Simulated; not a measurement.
# YCrO4 (I4_1/amd): equation of state

Method: DFT PBE, scalar-relativistic, plane waves, PAW.

These runs use a low cutoff (300 eV) and a coarse mesh on purpose, to show what cheap settings give: their numbers aren't properties of the material.

## Step 1: Starting point

Symmetry: I4_1/amd, No. 141, tetragonal system. Conventional cell: a = 7.184 Å, b = 7.184 Å, c = 6.264 Å, α = 90.00°, β = 90.00°, γ = 90.00°. Y (site symmetry -4m2) has 8 O at 2.33 to 2.43 Å as nearest neighbours. Cr (site symmetry -4m2) is surrounded by 4 O at 1.70 Å. Around O (site symmetry m) lie 1 Cr at 1.70 Å and 2 Y at 2.33 to 2.43 Å.

Structure file:

```
Y Cr O
1.0
    -3.59222    3.59222    3.13183
     3.59222   -3.59222    3.13183
     3.59222    3.59222   -3.13183
Y Cr O
2 2 8
Direct
  0.00000 0.00000 0.00000
  0.75000 0.25000 0.50000
  0.50000 0.50000 0.00000
  0.25000 0.75000 0.50000
  0.50854 0.32602 0.18251
  0.07602 0.39351 0.31749
  0.14351 0.32602 0.81749
  0.07602 0.75854 0.68251
  0.24146 0.92398 0.31749
  0.67398 0.49146 0.81749
  0.60649 0.92398 0.68251
  0.67398 0.85649 0.18251
```

This cell comes from an earlier session at PBE: 13.471 Å³/atom at 0.00 GPa, on a 4×4×4 mesh.

Volume factors to run: 0.980, 1.020, 0.960, 1.040.

## Step 2: Volume × 0.980

Input file input.yaml:

```yaml
crystal:
  lattice:
    - [-3.5681148073, 3.5681148073, 3.110812795]
    - [3.5681148073, -3.5681148073, 3.110812795]
    - [3.5681148073, 3.5681148073, -3.110812795]
  atoms:
    - { symbol: "Y", position: [0.0, 0.0, 0.0] }
    - { symbol: "Y", position: [0.75, 0.25, 0.5] }
    - { symbol: Cr, position: [0.5, 0.5, 0.0], spin: 0.81 }
    - { symbol: Cr, position: [0.25, 0.75, 0.5], spin: 0.81 }
    - { symbol: O, position: [0.5085356063, 0.326023305, 0.1825123013] }
    - { symbol: O, position: [0.076023305, 0.3935110037, 0.3174876987] }
    - { symbol: O, position: [0.1435110037, 0.326023305, 0.8174876987] }
    - { symbol: O, position: [0.076023305, 0.7585356063, 0.6825123013] }
    - { symbol: O, position: [0.2414643937, 0.923976695, 0.3174876987] }
    - { symbol: O, position: [0.673976695, 0.4914643937, 0.8174876987] }
    - { symbol: O, position: [0.6064889963, 0.923976695, 0.6825123013] }
    - { symbol: O, position: [0.673976695, 0.8564889963, 0.1825123013] }
basis:
  ecutwfc: 300
  ecutrho_ratio: 4
kpoints:
  mp_grid: { grid: [4, 4, 4] }
hamiltonian:
  xc: pbe
scf:
  occupations: { method: gaussian, width: 0.05 }
output:
  forces: true
  stress: true
  eigenvalues: true
  populations: true
magnetization:
  spin_polarized: true
relax:
  f_tol: 0.01
  max_steps: 40
  cell: { stress_tol: 0.1, fix: [volume] }
```

On the command line:

```
dft run input.yaml --threads 2 --pin off --max-ram 5120MiB --backend cpu --events-out ev --progress --plain --runs-dir out
```

**Question.** How long does this run take on 2 threads of Arm Neoverse V1, shared host, and how much memory does it need?

About 45 s, with a peak of 0.5 GiB.
